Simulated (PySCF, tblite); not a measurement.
# C₃H₉AlOSi: geometry, infrared bands and NMR shifts

Aim: predict the infrared bands and NMR shifts of C₃H₉AlOSi (`C=[CH][Al]([CH3])[O][SiH3]`).

The runs use tblite 0.8.0 and PySCF 2.14.0, with density-fitted response routines of our own; the level of theory stands in each step. All values are computed, except where a source is named. Atoms count from 0, in the outputs and in this text.

### Step 1. Starting geometry

15 atoms, charge 0, multiplicity 1; geometry from: force field or distance geometry start.

Bonds of the start (Å): C0–C1 1.33, C1–Al2 1.96, Al2–C3 1.98, Al2–O4 1.84, O4–Si5 1.71, C0–H6 1.10, C0–H7 1.09, C1–H8 1.10, C3–H9 1.11, C3–H10 1.12, C3–H11 1.11, Si5–H12 1.47, Si5–H13 1.48, Si5–H14 1.47.

### Step 2. Optimising the geometry with GFN2-xTB

What the job is given:

```
{"job": {"kind": "relax", "xc": "GFN2-xTB", "basis": "xTB"}, "charge": 0, "multiplicity": 1}
C      2.000000     1.724700     0.196800
C      1.835600     0.407900     0.202800
Al     0.212900    -0.456600    -0.475700
C     -0.001000    -2.422500    -0.396100
O     -1.155000     0.577500    -1.153900
Si    -2.157600     0.966400     0.179700
H      1.215200     2.378100    -0.201200
H      2.907200     2.178800     0.590100
H      2.631600    -0.230800     0.615200
H     -0.993200    -2.718600    -0.795800
H      0.066800    -2.760100     0.668000
H      0.800400    -2.915400    -0.978300
H     -3.280600     1.797300    -0.269600
H     -1.385900     1.732300     1.179600
H     -2.701000    -0.250900     0.789300
```

The run is started by

```sh
> OMP_NUM_THREADS=1 python probes_run.py task.json out
```

One launch serves the whole session: the jobs run in the order shown.

Log:

```text
step      E/eV     max force
  0    -487.04576    2.782
  1    -487.22309    1.889
  2    -487.33326    1.512
  3    -487.37074    0.791
  4    -487.40631    0.564
  5    -487.43017    0.521
  6    -487.45044    0.421
  7    -487.47263    0.355
  8    -487.49329    0.358
  9    -487.51354    0.333
 10    -487.53006    0.380
 11    -487.54951    0.407
 12    -487.57852    0.465
 13    -487.61542    0.489
 14    -487.65212    0.493
 15    -487.67846    0.368
 16    -487.69621    0.316
 17    -487.71332    0.310
 18    -487.73100    0.287
 19    -487.74726    0.593
 20    -487.75994    0.445
 21    -487.77413    0.297
 22    -487.78827    0.303
 23    -487.80400    0.273
 24    -487.82206    0.399
 25    -487.83879    0.432
 26    -487.85209    0.350
 27    -487.86225    0.232
 28    -487.87026    0.204
 29    -487.88036    0.265
 30    -487.89122    0.290
 31    -487.90118    0.242
 32    -487.91051    0.261
 33    -487.92150    0.263
 34    -487.93542    0.304
 35    -487.94722    0.314
 36    -487.95740    0.342
 37    -487.96448    0.276
 38    -487.97243    0.176
 39    -487.97706    0.151
 40    -487.98228    0.131
 41    -487.98439    0.130
 42    -487.98572    0.078
 43    -487.98661    0.072
 44    -487.98780    0.065
 45    -487.98876    0.081
 46    -487.99018    0.098
 47    -487.99143    0.089
 48    -487.99234    0.059
 49    -487.99284    0.050
 50    -487.99315    0.043
 51    -487.99337    0.034
 52    -487.99357    0.031
 53    -487.99373    0.038
 54    -487.99387    0.032
 55    -487.99401    0.037
 56    -487.99418    0.040
 57    -487.99441    0.046
 58    -487.99478    0.070
 59    -487.99530    0.079
 60    -487.99585    0.067
 61    -487.99632    0.061
 62    -487.99677    0.074
 63    -487.99740    0.088
 64    -487.99830    0.088
 65    -487.99926    0.065
 66    -487.99992    0.062
 67    -488.00029    0.057
 68    -488.00062    0.051
 69    -488.00108    0.047
 70    -488.00186    0.068
 71    -488.00248    0.056
 72    -488.00278    0.052
 73    -488.00297    0.040
 74    -488.00311    0.025
 75    -488.00321    0.025
 76    -488.00328    0.019
 77    -488.00334    0.016
 78    -488.00339    0.020
 79    -488.00343    0.017
 80    -488.00347    0.014
 81    -488.00350    0.013
 82    -488.00353    0.016
 83    -488.00357    0.018
 84    -488.00363    0.023
 85    -488.00371    0.023
 86    -488.00378    0.021
 87    -488.00383    0.014
 88    -488.00386    0.011
 89    -488.00388    0.014
 90    -488.00392    0.013
 91    -488.00396    0.020
 92    -488.00400    0.020
 93    -488.00406    0.020
 94    -488.00416    0.023
 95    -488.00432    0.029
 96    -488.00451    0.031
 97    -488.00464    0.023
 98    -488.00470    0.015
 99    -488.00473    0.013
100    -488.00477    0.023
101    -488.00483    0.026
102    -488.00487    0.022
103    -488.00490    0.011
104    -488.00491    0.009
```

Step by step: (not every step is listed)

```
step  energy from step 0 (eV)  largest force (eV/Å)
   0                   0.0000                2.7816
   1                  -0.1773                1.8885
   2                  -0.2875                1.5118
   3                  -0.3250                0.7914
   4                  -0.3606                0.5639
   5                  -0.3844                0.5208
   6                  -0.4047                0.4212
   7                  -0.4269                0.3551
   8                  -0.4475                0.3577
  17                  -0.6676                0.3104
  26                  -0.8063                0.3502
  35                  -0.9015                0.3144
  44                  -0.9420                0.0650
  53                  -0.9480                0.0380
  62                  -0.9510                0.0737
  71                  -0.9567                0.0557
  80                  -0.9577                0.0137
  89                  -0.9581                0.0139
  98                  -0.9589                0.0154
  99                  -0.9590                0.0134
 100                  -0.9590                0.0232
 101                  -0.9591                0.0263
 102                  -0.9591                0.0222
 103                  -0.9591                0.0106
 104                  -0.9592                0.0088
```

Distances of close pairs at the start and the end, largest changes first:

```
  bond  before (Å)  after (Å)  change (Å)
Al2–O4       1.844      1.685      -0.159
O4–Si5       1.713      1.628      -0.085
C1–Al2       1.960      1.987      +0.028
C3–H10       1.118      1.094      -0.024
 C3–H9       1.110      1.095      -0.015
C3–H11       1.106      1.092      -0.014
 C0–H6       1.096      1.082      -0.014
Al2–C3       1.979      1.993      +0.013
```

The final coordinates are the input of the step that follows.

### Step 3. Vibrational analysis with GFN2-xTB

What the job is given:

```
{"job": {"kind": "ir", "xc": "GFN2-xTB", "basis": "xTB"}, "charge": 0, "multiplicity": 1}
C      2.031309     1.691472     0.215868
C      2.025104     0.385307    -0.042378
Al     0.319697    -0.631493    -0.131030
C      0.131701    -2.584707    -0.477302
O     -1.080500     0.270400     0.124969
Si    -2.413949     1.173699     0.360321
H      1.106270     2.227659     0.381502
H      2.935127     2.286565     0.277628
H      2.988769    -0.100758    -0.198871
H     -0.724659    -2.796456    -1.125417
H     -0.035881    -3.146104     0.446819
H      1.018773    -3.013153    -0.948770
H     -2.793953     1.725654    -0.941605
H     -2.063035     2.230411     1.311862
H     -3.449187     0.289493     0.897146
```

Log:

```text
mode    cm-1     km/mol
  1     -21.0      0.00
  2      28.4      0.03
  3      64.3      0.12
  4      80.7      0.30
  5     102.0      0.99
  6     112.7      0.73
  7     184.4      5.99
  8     225.7      3.60
  9     270.3     29.63
 10     390.3     11.65
 11     428.3      1.52
 12     534.7     14.52
 13     575.3     71.84
 14     612.4     54.85
 15     614.9     78.78
 16     651.4    150.04
 17     675.8    183.52
 18     777.5    229.42
 19     778.6    230.32
 20     817.9    442.48
 21     922.5     13.38
 22     964.9     10.43
 23    1025.4    524.11
 24    1040.9     13.07
 25    1238.3      9.58
 26    1289.1      1.12
 27    1400.2      0.66
 28    1447.0      2.38
 29    1455.5      0.25
 30    1618.1      7.54
 31    2228.5    408.37
 32    2234.8    398.22
 33    2253.5     94.75
 34    2932.5     16.84
 35    2939.7     42.82
 36    2942.7     44.17
 37    2962.6     40.89
 38    3019.7     85.46
 39    3049.5     40.42
```

Which atoms move in the most intense modes:

```
cm⁻¹  km/mol                                   atoms
 651   150.0             Al2 44 %, C3 21 %, H11 16 %
 676   183.5              Al2 47 %, C3 18 %, C1 14 %
 778   229.4                      H14 52 %, H12 39 %
 779   230.3                      H13 59 %, H12 25 %
 818   442.5  H13 29 %, H14 28 %, H12 28 %, Si5 13 %
1025   524.1                       O4 78 %, Si5 12 %
2228   408.4                      H13 69 %, H12 24 %
2235   398.2                      H12 48 %, H14 39 %
```

### Step 4. Nuclear shieldings: PBE0/pcSseg-1

The job, as its differences from that of step 3:

```diff
@@ -1,2 +1,2 @@
-{"job": {"kind": "ir", "xc": "GFN2-xTB", "basis": "xTB"}, "charge": 0, "multiplicity": 1}
+{"job": {"kind": "nmr", "xc": "PBE0", "basis": "pcSseg-1"}, "charge": 0, "multiplicity": 1}
 C      2.031309     1.691472     0.215868
```

With the program's defaults for keys left out, this is: GIAO PBE0/pcSseg-1 NMR shielding, non-relativistic, gas phase.

Log:

```text
coarse grid: 13176 points
cycle   1  E = -726.2329623467  dE =  2.778e-01  |g| = 9.162e-01  |ddm| = 3.443e+00
cycle   2  E = -725.9234953120  dE =  3.095e-01  |g| = 1.539e+00  |ddm| = 1.737e+00
cycle   3  E = -726.3907056579  dE = -4.672e-01  |g| = 1.863e-01  |ddm| = 1.269e+00
cycle   4  E = -726.3979822398  dE = -7.277e-03  |g| = 5.371e-02  |ddm| = 1.732e-01
cycle   5  E = -726.3986923385  dE = -7.101e-04  |g| = 9.311e-03  |ddm| = 4.141e-02
cycle   6  E = -726.3987085910  dE = -1.625e-05  |g| = 4.930e-03  |ddm| = 1.072e-02
cycle   7  E = -726.3987147709  dE = -6.180e-06  |g| = 1.054e-03  |ddm| = 4.115e-03
final grid: 117000 points
cycle   8  E = -726.4431945994  dE = -1.285e-05  |g| = 9.909e-03  |ddm| = 1.722e-02
cycle   9  E = -726.4431719489  dE =  2.265e-05  |g| = 1.465e-02  |ddm| = 1.572e-02
cycle  10  E = -726.4432153420  dE = -4.339e-05  |g| = 1.590e-03  |ddm| = 9.638e-03
cycle  11  E = -726.4432158726  dE = -5.306e-07  |g| = 1.410e-04  |ddm| = 1.171e-03
cycle  12  E = -726.4432158767  dE = -4.080e-09  |g| = 3.725e-05  |ddm| = 1.588e-04
cycle  13  E = -726.4432158770  dE = -2.447e-10  |g| = 1.618e-05  |ddm| = 4.167e-05
converged SCF energy = -726.4432158770

GIAO shielding tensors (ppm)
atom      isotropic    diamagn.    paramagn.     s11        s22        s33       span
  0 C       35.442     254.553    -219.111    -95.142     36.995    164.472    259.614
  1 C       38.637     260.262    -221.625    -79.863     22.397    173.377    253.240
  2 Al     387.673     799.250    -411.577    323.495    358.317    481.206    157.710
  3 C      196.972     252.448     -55.477    193.190    196.764    200.960      7.770
  4 O      287.462     400.109    -112.647    249.082    262.202    351.103    102.021
  5 Si     391.225     880.140    -488.915    350.842    355.433    467.400    116.558
  6 H       25.115      33.472      -8.357     22.345     23.738     29.261      6.916
  7 H       24.822      28.346      -3.524     22.107     24.333     28.027      5.920
  8 H       25.199      30.822      -5.623     22.505     25.576     27.515      5.010
  9 H       31.785      30.529       1.256     27.083     29.316     38.955     11.872
 10 H       31.762      30.285       1.477     27.583     28.775     38.929     11.345
 11 H       31.915      30.045       1.870     27.476     28.745     39.522     12.047
 12 H       26.413      29.506      -3.093     23.104     24.704     31.433      8.329
 13 H       26.369      29.693      -3.324     22.800     25.025     31.281      8.481
 14 H       26.370      29.199      -2.828     22.800     24.917     31.394      8.595
```

Wall time 18 s (1 thread of Arm Neoverse V1, shared host); peak memory 0.69 GiB.

The references, computed at this level on geometries of the same kind, shield at (ppm): 1H TMS 31.72, 13C TMS 186.9, 29Si TMS 349.2, 17O H2O 336.1, 27Al AlH4- 490.0. Their shielding less the atom's gives the shift. The references are single molecules in the gas phase, so shifts against H2O, NH3, PH3, H3PO4 or CFCl3 are not on the usual liquid scales and can be off by tens of ppm. Shifts against hydride references such as AlH4− lie on their own scale. Atoms listed in one row are averaged.

```
        atoms                               environment  σ (ppm)  δ (ppm)
           C0                      terminal =CH2 carbon     35.4    151.5
           C1                                 alkene CH     38.6    148.3
           C3                methyl carbon bonded to Al    197.0    -10.0
           H7        hydrogen on a terminal =CH2 carbon    24.82     6.89
           H6        hydrogen on a terminal =CH2 carbon    25.11     6.60
           H8                  hydrogen on an alkene CH    25.20     6.52
H12, H13, H14         hydrogen on a silicon bonded to O    26.38     5.33
 H9, H10, H11  hydrogen on a methyl carbon bonded to Al    31.82    -0.10
          Al2                aluminium bonded to 2 C, O    387.7    102.3
           O4                   oxygen bonded to Al, Si    287.5     48.6
          Si5                  silicon bonded to O, 3 H    391.2    -42.1
```

The run also stored atomic charges by several schemes (e):

```
atoms  Mulliken    IAO  Hirshfeld  ESP fit
   C0     -0.15  -0.26      -0.09    -0.19
   C1     -0.54  -0.50      -0.20    -0.61
  Al2      1.13   1.13       0.61     1.11
   C3     -0.72  -0.80      -0.28    -0.94
   O4     -0.81  -0.90      -0.38    -0.60
  Si5      0.74   0.89       0.38     0.58
```

Mayer bond orders: C0–C1 1.95, C1–Al2 0.85, Al2–C3 0.89, Al2–O4 0.87, O4–Si5 0.97.

### Step 5. Outcome

| quantity | value |
| --- | --- |
| strongest single infrared mode (GFN2-xTB) | 1025 cm⁻¹, 524 km/mol |
| zero-point energy (GFN2-xTB) | 64.2 kcal/mol |
| 13C shifts against TMS (PBE0/pcSseg-1) | 151.5, 148.3, -10.0 ppm |
| 1H shifts against TMS (PBE0/pcSseg-1, means over atoms taken as alike) | 6.89, 6.60, 6.52, 5.33, -0.10 ppm |
| 27Al shifts against AlH4- (PBE0/pcSseg-1) | 102.3 ppm |
| 17O shifts against H2O (PBE0/pcSseg-1) | 48.6 ppm |
| 29Si shifts against TMS (PBE0/pcSseg-1) | -42.1 ppm |

In words: The optimisation took 104 steps and gained 0.959 eV; among the close pairs (by a distance rule), Al2–O4 changed most, from 1.844 to 1.685 Å. The lowest mode is imaginary (21i cm⁻¹), so the xTB geometry is not a minimum. The strongest single mode, at 1025 cm⁻¹, moves mainly O4. GFN2-xTB is a fitted tight-binding method: band positions and strengths are rough. Its intensities can rank the bands wrongly. C0 (terminal =CH2 carbon) lies farthest downfield among carbon, at 151.5 ppm; as expected for a trigonal carbon in a double bond.
